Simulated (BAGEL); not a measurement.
**HF/6-31G(d) (density fitting with qzvpp-jkfit, spherical functions) run of CH3BFNS (SMILES [H]/N=C(\F)BS)**

What is the vertical ionisation energy of CH3BFNS at HF/6-31G* (density fitting with qzvpp-jkfit, spherical functions)? 

Program for the calculation: BAGEL 1.2.2.

3 further runs of the same task are left out: 3 that didn't finish.

### 1 The structure to begin with

CH3BFNS: 8 atoms, total charge 0, spin state singlet. SMILES: `[H]/N=C(\F)BS`. Geometry: relaxed at PBE0-D4/def2-TZVP. This is one conformer, not always the lowest.

Bond lengths: N1–C2 1.252 Å, C2–F3 1.354 Å, C2–B4 1.579 Å, B4–S5 1.755 Å, N1–H6 1.020 Å, B4–H7 1.189 Å, S5–H8 1.350 Å. Angles: N1–C2–F3 121.1°, N1–C2–B4 124.6°, F3–C2–B4 114.2°, C2–B4–S5 119.6°, C2–N1–H6 112.6°, C2–B4–H7 121.4°, S5–B4–H7 119.1°, B4–S5–H8 95.5°.

### 2 The energy at HF/6-31G(d) (density fitting with qzvpp-jkfit, spherical functions)

File hf.json:

```json
{ "bagel" : [

{
  "title" : "molecule",
  "basis" : "6-31gs.json",
  "df_basis" : "qzvpp-jkfit",
  "angstrom" : true,
  "geometry" : [
    { "atom" : "N", "xyz" : [      -0.609500,       1.141200,       0.549300 ] },
    { "atom" : "C", "xyz" : [       0.366200,       0.358100,       0.495800 ] },
    { "atom" : "F", "xyz" : [       1.453300,       0.539900,       1.282800 ] },
    { "atom" : "B", "xyz" : [       0.458400,      -0.897500,      -0.457500 ] },
    { "atom" : "S", "xyz" : [      -0.874300,      -1.263500,      -1.539900 ] },
    { "atom" : "H", "xyz" : [      -0.474800,       1.889400,       1.229400 ] },
    { "atom" : "H", "xyz" : [       1.414400,      -1.604000,      -0.459200 ] },
    { "atom" : "H", "xyz" : [      -1.641600,      -0.220700,      -1.156700 ] }
  ]
},

{ "title" : "hf" },

{ "title" : "print", "file" : "orbitals.molden", "orbitals" : true }

]}
```

The basis set 6-31G* is read from a file made from the Basis Set Exchange's data (not shown).

On the command line:

```bash
$ BAGEL_NUM_THREADS=1 BAGEL hf.json > hf.out
```

Log:

```text
* using 1 threads per process

  ===============================================================
  ===============================================================

  *** Geometry ***

  { "atom" : "N", "xyz" : [     -1.151788,      2.156555,      1.038027 ] },
  { "atom" : "C", "xyz" : [      0.692018,      0.676711,      0.936926 ] },
  { "atom" : "F", "xyz" : [      2.746339,      1.020263,      2.424141 ] },
  { "atom" : "B", "xyz" : [      0.866250,     -1.696029,     -0.864550 ] },
  { "atom" : "S", "xyz" : [     -1.652188,     -2.387669,     -2.909989 ] },
  { "atom" : "H", "xyz" : [     -0.897242,      3.570449,      2.323229 ] },
  { "atom" : "H", "xyz" : [      2.672829,     -3.031121,     -0.867762 ] },
  { "atom" : "H", "xyz" : [     -3.102174,     -0.417063,     -2.185846 ] },

  Number of auxiliary basis functions:      486

  Since a DF basis is specified, we compute 2- and 3-index integrals:
    o Being stored without compression. Storage requirement is 0.025 GB

  Number of basis functions:       80
  Number of electrons      :       46

    * METHOD: MOLECULE                             0.22

  *** RHF ***

  === Nuclear Repulsion ===
   191.0680061809

      * DIIS with orbital gradients will be used.

  === RHF iteration (6-31gs.json) ===
      0       -615.50313275          0.01920704           0.07
      1       -615.64064229          0.01223736           0.07
      2       -615.69936525          0.00189334           0.07
      3       -615.70235658          0.00073251           0.07
      4       -615.70276075          0.00024862           0.07
      5       -615.70285630          0.00013405           0.07
      6       -615.70287515          0.00005612           0.07
      7       -615.70287986          0.00001392           0.07
      8       -615.70288002          0.00000582           0.06
      9       -615.70288003          0.00000246           0.06
     10       -615.70288004          0.00000072           0.07
     11       -615.70288004          0.00000028           0.07
     12       -615.70288004          0.00000014           0.07
     13       -615.70288004          0.00000005           0.07
     14       -615.70288004          0.00000002           0.07
     15       -615.70288004          0.00000001           0.07
     16       -615.70288004          0.00000000           0.07
    * SCF iteration converged.

    * Permanent dipole moment:
           (   -0.002849,    -0.251601,    -0.203374) a.u.

    * METHOD: HF                                   1.34

    * METHOD: PRINT                                0.01

  ===============================================================
```

Run time: 1.8 s. Hardware: 1 thread of Arm Neoverse V2, shared host; peak memory 0.11 GiB.

### 3 The doublet cation, same level

File job.json:

```json
{ "bagel": [

{
  "title": "molecule",
  "basis": "6-31gs.json",
  "df_basis": "qzvpp-jkfit",
  "angstrom": "true",
  "geometry": [
    { "atom": "N", "xyz": [   -0.609500,    1.141200,    0.549300 ] },
    { "atom": "C", "xyz": [    0.366200,    0.358100,    0.495800 ] },
    { "atom": "F", "xyz": [    1.453300,    0.539900,    1.282800 ] },
    { "atom": "B", "xyz": [    0.458400,   -0.897500,   -0.457500 ] },
    { "atom": "S", "xyz": [   -0.874300,   -1.263500,   -1.539900 ] },
    { "atom": "H", "xyz": [   -0.474800,    1.889400,    1.229400 ] },
    { "atom": "H", "xyz": [    1.414400,   -1.604000,   -0.459200 ] },
    { "atom": "H", "xyz": [   -1.641600,   -0.220700,   -1.156700 ] }
  ]
},
{ "title": "rohf", "charge": 1, "nopen": 1 },
{ "title": "print", "file": "orbitals.molden", "orbitals": "true" }

]}
```

The basis set 6-31G* is read from a file made from the Basis Set Exchange's data (not shown).

On the command line:

```bash
$ BAGEL_NUM_THREADS=1 BAGEL job.json > job.out
```

Log:

```text
* using 1 threads per process

  ===============================================================
  ===============================================================

  *** Geometry ***

  { "atom" : "N", "xyz" : [     -1.151788,      2.156555,      1.038027 ] },
  { "atom" : "C", "xyz" : [      0.692018,      0.676711,      0.936926 ] },
  { "atom" : "F", "xyz" : [      2.746339,      1.020263,      2.424141 ] },
  { "atom" : "B", "xyz" : [      0.866250,     -1.696029,     -0.864550 ] },
  { "atom" : "S", "xyz" : [     -1.652188,     -2.387669,     -2.909989 ] },
  { "atom" : "H", "xyz" : [     -0.897242,      3.570449,      2.323229 ] },
  { "atom" : "H", "xyz" : [      2.672829,     -3.031121,     -0.867762 ] },
  { "atom" : "H", "xyz" : [     -3.102174,     -0.417063,     -2.185846 ] },

  Number of auxiliary basis functions:      486

  Since a DF basis is specified, we compute 2- and 3-index integrals:
    o Being stored without compression. Storage requirement is 0.025 GB

  Number of basis functions:       80
  Number of electrons      :       46

    * METHOD: MOLECULE                             0.23

  *** Open-shell HF ***

  === Nuclear Repulsion ===
   191.0680061809

      * DIIS with orbital gradients will be used.

  === ROHF iteration (6-31gs.json) ===
      0       -615.08740610          0.04133540           0.14
      1       -615.25852009          0.02719860           0.13
      2       -615.30544074          0.01844939           0.13
      3       -615.34091280          0.00192239           0.13
      4       -615.34211669          0.00091701           0.13
      5       -615.34247452          0.00036271           0.14
      6       -615.34254549          0.00012882           0.13
      7       -615.34256044          0.00004620           0.14
      8       -615.34256375          0.00000829           0.14
      9       -615.34256492          0.00000538           0.13
     10       -615.34256475          0.00000206           0.14
     11       -615.34256484          0.00000105           0.14
     12       -615.34256476          0.00000044           0.13
     13       -615.34256475          0.00000017           0.14
     14       -615.34256474          0.00000007           0.14
     15       -615.34256473          0.00000005           0.14
     16       -615.34256473          0.00000004           0.13
     17       -615.34256473          0.00000003           0.13
     18       -615.34256473          0.00000002           0.13
     19       -615.34256473          0.00000001           0.14
    * SCF iteration converged.

    * S^2 (ROHF) is 0.7500

    * Permanent dipole moment:
           (    1.017874,     0.982099,     1.390436) a.u.

    * METHOD: ROHF                                 2.89

    * METHOD: PRINT                                0.01

  ===============================================================
```

Wall time 3.3 s (1 thread of Arm Neoverse V2, shared host); peak memory 0.11 GiB.

### 4 Outcome

At HF/6-31G* (density fitting with qzvpp-jkfit, spherical functions):

| quantity | value |
| --- | --- |
| singlet CH3BFNS: total energy | -615.70288 Eh |
| singlet CH3BFNS: dipole moment | 0.82 D |
| singlet CH3BFNS: HOMO energy | -10.98 eV |
| singlet CH3BFNS: LUMO energy | 1.49 eV |
| singlet CH3BFNS: HOMO–LUMO gap | 12.47 eV |
| doublet cation: total energy | -615.34256 Eh |
| doublet cation: ⟨S²⟩ | 0.750 |
| vertical ionisation energy (to the doublet cation) | 9.805 eV |

**Reading.** Removing an electron at fixed nuclei costs 9.80 eV (226 kcal/mol). The negative HOMO energy of the first species, 10.98 eV, lies 1.18 eV above that difference.
